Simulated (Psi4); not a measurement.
# InNH3Cl (SMILES [NH2][InH][Cl]): MP3/def2-SVPD (core potential)

Aim: the vertical ionisation energy of InNH3Cl at MP3/def2-SVPD (core potential), from 2 runs. Input form: a Python script.

Program for the calculation: Psi4 1.11.

10 further runs of the same task are left out: 8 that didn't finish, 2 set aside as unsound or not needed. Runs told in other sessions of the task aren't counted.

**1. The structure to begin with**

InNH3Cl has 6 atoms, charge 0, and is taken as a singlet. As SMILES, `[NH2][InH][Cl]`. The coordinates come from a PBE0-D4/def2-TZVP relaxation.

Bond lengths: N1–In2 1.995 Å, In2–Cl3 2.339 Å, N1–H4 1.007 Å, N1–H5 1.008 Å, In2–H6 1.693 Å. Angles: N1–In2–Cl3 109.2°, N1–In2–H6 131.5°, Cl3–In2–H6 119.1°, In2–N1–H4 121.6°, In2–N1–H5 118.5°, H4–N1–H5 111.0°.

**2. A single-point energy at MP3/def2-SVPD (core potential)**

clh3inn.xyz reads:

```xyz
6
ClH3InN
N     -1.020800     0.188100    -0.504100
In     0.792100     0.148600     0.327900
Cl     0.990800    -1.771000     1.649200
H     -1.219400     0.761400    -1.308200
H     -1.558200    -0.664500    -0.526800
H      2.057500     1.273400     0.315800
```

run.py reads:

```python
import psi4

psi4.set_memory('2200 MB')
psi4.set_num_threads(1)
psi4.core.set_output_file('run.log', False)

with open('clh3inn.xyz') as f:
    atoms = ''.join(f.readlines()[2:])
m = psi4.geometry('0 1\n' + atoms + 'symmetry c1')

psi4.set_options({
    'puream': True,
    'e_convergence': 1e-09,
    'd_convergence': 1e-08,
    'scf_type': 'pk',
    'num_frozen_docc': 10,
    'mp_type': 'conv',
})

E = psi4.energy("mp3/def2-SVPD")
print(f'total energy {E:.8f} hartree = {E * 27.211386:.5f} eV')
for k, v in sorted(psi4.core.scalar_variables().items()):
    print(f'{k:45s} {v:18.10f}')
```

Launch:

```
$ python run.py
```

run.log:

```text
[...]
    !!!  WARNING: ECP capability is in beta. Please check occupations closely.  !!!
[...]
  Running in c1 symmetry.
[...]
  Nuclear repulsion =  168.696243349093265
[...]
  Multiplicity = 1
[...]
  Nalpha       = 24
  Nbeta        = 24
[...]
    Number of basis functions: 103
[...]
   @RHF iter   1:  -704.61452521922934   -1.35508e+00   5.67801e-03 ADIIS/DIIS
[...]
   @RHF iter  12:  -704.77844171396032   -3.41061e-12   3.13831e-09 DIIS
[...]
    Orbital Energies [Eh]
    ---------------------
    Doubly Occupied:
       1A   -104.766620     2A    -15.549166     3A    -10.527203
       4A     -8.001551     5A     -7.999686     6A     -7.999524
       7A     -5.415916     8A     -3.676615     9A     -3.671914
      10A     -3.667950    11A     -1.123900    12A     -1.089875
      13A     -1.061443    14A     -1.059966    15A     -1.056879
      16A     -1.036501    17A     -1.010375    18A     -0.645786
      19A     -0.589013    20A     -0.492451    21A     -0.457715
      22A     -0.444090    23A     -0.430733    24A     -0.400764
[...]
  @RHF Final Energy:  -704.77844171396032
   => Energetics <=
    Nuclear Repulsion Energy =            168.6962433490932654
    One-Electron Energy =               -1382.5980971415215208
    Two-Electron Energy =                 509.1234120784679931
    Total Energy =                       -704.7784417139603192
[...]
 Multipole Moments:
 ------------------------------------------------------------------------------------
     Multipole            Electronic (a.u.)      Nuclear  (a.u.)        Total (a.u.)
 ------------------------------------------------------------------------------------
 L = 1.  Multiply by 2.5417464519 to convert [e a0] to [Debye]
 Dipole X            :         11.6976707          -11.7325688           -0.0348981
 Dipole Y            :         24.5922684          -23.7233162            0.8689522
 Dipole Z            :        -10.2667911            9.3032015           -0.9635896
 Magnitude           :                                                    1.2979988
[...]
	SCS-MP2 Total Energy (a.u.)        :  -705.19680832948791
	SOS-MP2 Total Energy (a.u.)        :  -705.19169378068295
[...]
	SOS-PI-MP2 Total Energy (a.u.)     :  -705.22348240120004
[...]
	MP2 Total Energy (a.u.)            :  -705.20703742709782
[...]
	SCS-MP3 Total Energy (a.u.)        :  -705.20295082159089
[...]
	MP3 Total Energy (a.u.)            :  -705.23160739550974
[...]
```

It took 12 s on 1 thread of Intel Xeon Platinum 8488C (Sapphire Rapids), shared host; peak memory 0.87 GiB.

**3. The doublet cation, same level**

run.py reads:

```python
import psi4

psi4.set_memory(2200000000)
psi4.set_num_threads(1)
psi4.set_output_file('clh3inn.out', False)

molecule = psi4.geometry("""
1 2
N     -1.020800     0.188100    -0.504100
In     0.792100     0.148600     0.327900
Cl     0.990800    -1.771000     1.649200
H     -1.219400     0.761400    -1.308200
H     -1.558200    -0.664500    -0.526800
H      2.057500     1.273400     0.315800
symmetry c1
""")

psi4.set_options({
    'reference': 'uhf',
    'puream': True,
    'e_convergence': 1e-09,
    'd_convergence': 1e-08,
    'scf_type': 'pk',
    'num_frozen_docc': 10,
    'maxiter': 100,
    'mp_type': 'conv',
})

e = psi4.energy("mp3/def2-SVPD")
print(f'mp3/def2-SVPD energy: {e:.10f} Eh')
```

Launch:

```
$ python run.py
```

clh3inn.out:

```text
[...]
    !!!  WARNING: ECP capability is in beta. Please check occupations closely.  !!!
[...]
  Running in c1 symmetry.
[...]
  Nuclear repulsion =  168.696243349093265
[...]
  Multiplicity = 2
[...]
  Nalpha       = 24
  Nbeta        = 23
[...]
    Number of basis functions: 103
[...]
   @UHF iter   1:  -704.20017837118553   -9.40735e-01   5.43566e-03 ADIIS/DIIS
[...]
   @UHF iter  45:  -704.40651267265730   -8.52651e-12   8.97288e-09 DIIS
[...]
   @S^2 Observed:                8.077306544E-01
[...]
    Orbital Energies [Eh]
    ---------------------
    Alpha Occupied:
       1A   -105.126766     2A    -15.760070     3A    -10.885945
       4A     -8.376512     5A     -8.354975     6A     -8.353157
       7A     -5.623491     8A     -3.882277     9A     -3.881715
      10A     -3.874422    11A     -1.419106    12A     -1.334526
      13A     -1.269270    14A     -1.266826    15A     -1.265082
      16A     -1.260405    17A     -1.237122    18A     -0.848509
      19A     -0.832738    20A     -0.827748    21A     -0.766085
      22A     -0.737394    23A     -0.653851    24A     -0.626468
    Alpha Virtual:
      25A     -0.128776    26A     -0.119051    27A     -0.073589
[...]
  @UHF Final Energy:  -704.40651267265730
   => Energetics <=
    Nuclear Repulsion Energy =            168.6962433490932654
    One-Electron Energy =               -1370.5032205148545472
    Two-Electron Energy =                 497.4004644931039820
    Total Energy =                       -704.4065126726572998
  UHF NO Occupations:
  HONO-2 :   22  A 1.9971752
  HONO-1 :   23  A 1.9746772
  HONO-0 :   24  A 1.0000000
  LUNO+0 :   25  A 0.0253228
  LUNO+1 :   26  A 0.0028248
[...]
 Multipole Moments:
 ------------------------------------------------------------------------------------
     Multipole            Electronic (a.u.)      Nuclear  (a.u.)        Total (a.u.)
 ------------------------------------------------------------------------------------
 L = 1.  Multiply by 2.5417464519 to convert [e a0] to [Debye]
 Dipole X            :         11.6857822          -11.7325688           -0.0467866
 Dipole Y            :         23.0815759          -23.7233162           -0.6417403
 Dipole Z            :         -9.2071168            9.3032015            0.0960847
 Magnitude           :                                                    0.6505781
[...]
	SCS-MP2 Total Energy (a.u.)        :  -704.79955519590169
	SOS-MP2 Total Energy (a.u.)        :  -704.79523706320117
[...]
	SOS-PI-MP2 Total Energy (a.u.)     :  -704.82513893939677
[...]
	MP2 Total Energy (a.u.)            :  -704.80819146130284
[...]
	SCS-MP3 Total Energy (a.u.)        :  -704.80634633583736
[...]
	MP3 Total Energy (a.u.)            :  -704.83535602104541
[...]
```

On the terminal:

```text
mp3/def2-SVPD energy: -704.8353560210 Eh
```

Wall time 26 s (1 thread of Intel Xeon Platinum 8488C (Sapphire Rapids), shared host); peak memory 0.88 GiB.

**4. What came out**

Level: MP3/def2-SVPD (core potential), 10 core orbitals frozen.

| quantity | value |
| --- | --- |
| singlet InNH3Cl: total energy | -705.23161 Eh |
| singlet InNH3Cl: HOMO energy (Hartree–Fock orbitals) | -10.91 eV |
| singlet InNH3Cl: LUMO energy (Hartree–Fock orbitals) | 1.05 eV |
| singlet InNH3Cl: HOMO–LUMO gap (Hartree–Fock orbitals) | 11.95 eV |
| singlet InNH3Cl: correlation energy (10 core orbitals frozen) | -453.2 mEh |
| doublet cation: total energy | -704.83536 Eh |
| doublet cation: HOMO energy (Hartree–Fock orbitals) (highest over α and β) | -14.51 eV |
| doublet cation: LUMO energy (Hartree–Fock orbitals) (lowest over α and β) | -8.77 eV |
| doublet cation: correlation energy (10 core orbitals frozen) | -428.8 mEh |
| doublet cation: ⟨S²⟩ of the reference determinant | 0.808 |
| vertical ionisation energy (to the doublet cation) | 10.783 eV |

**Reading.** Removing an electron at fixed nuclei costs 10.78 eV (249 kcal/mol).
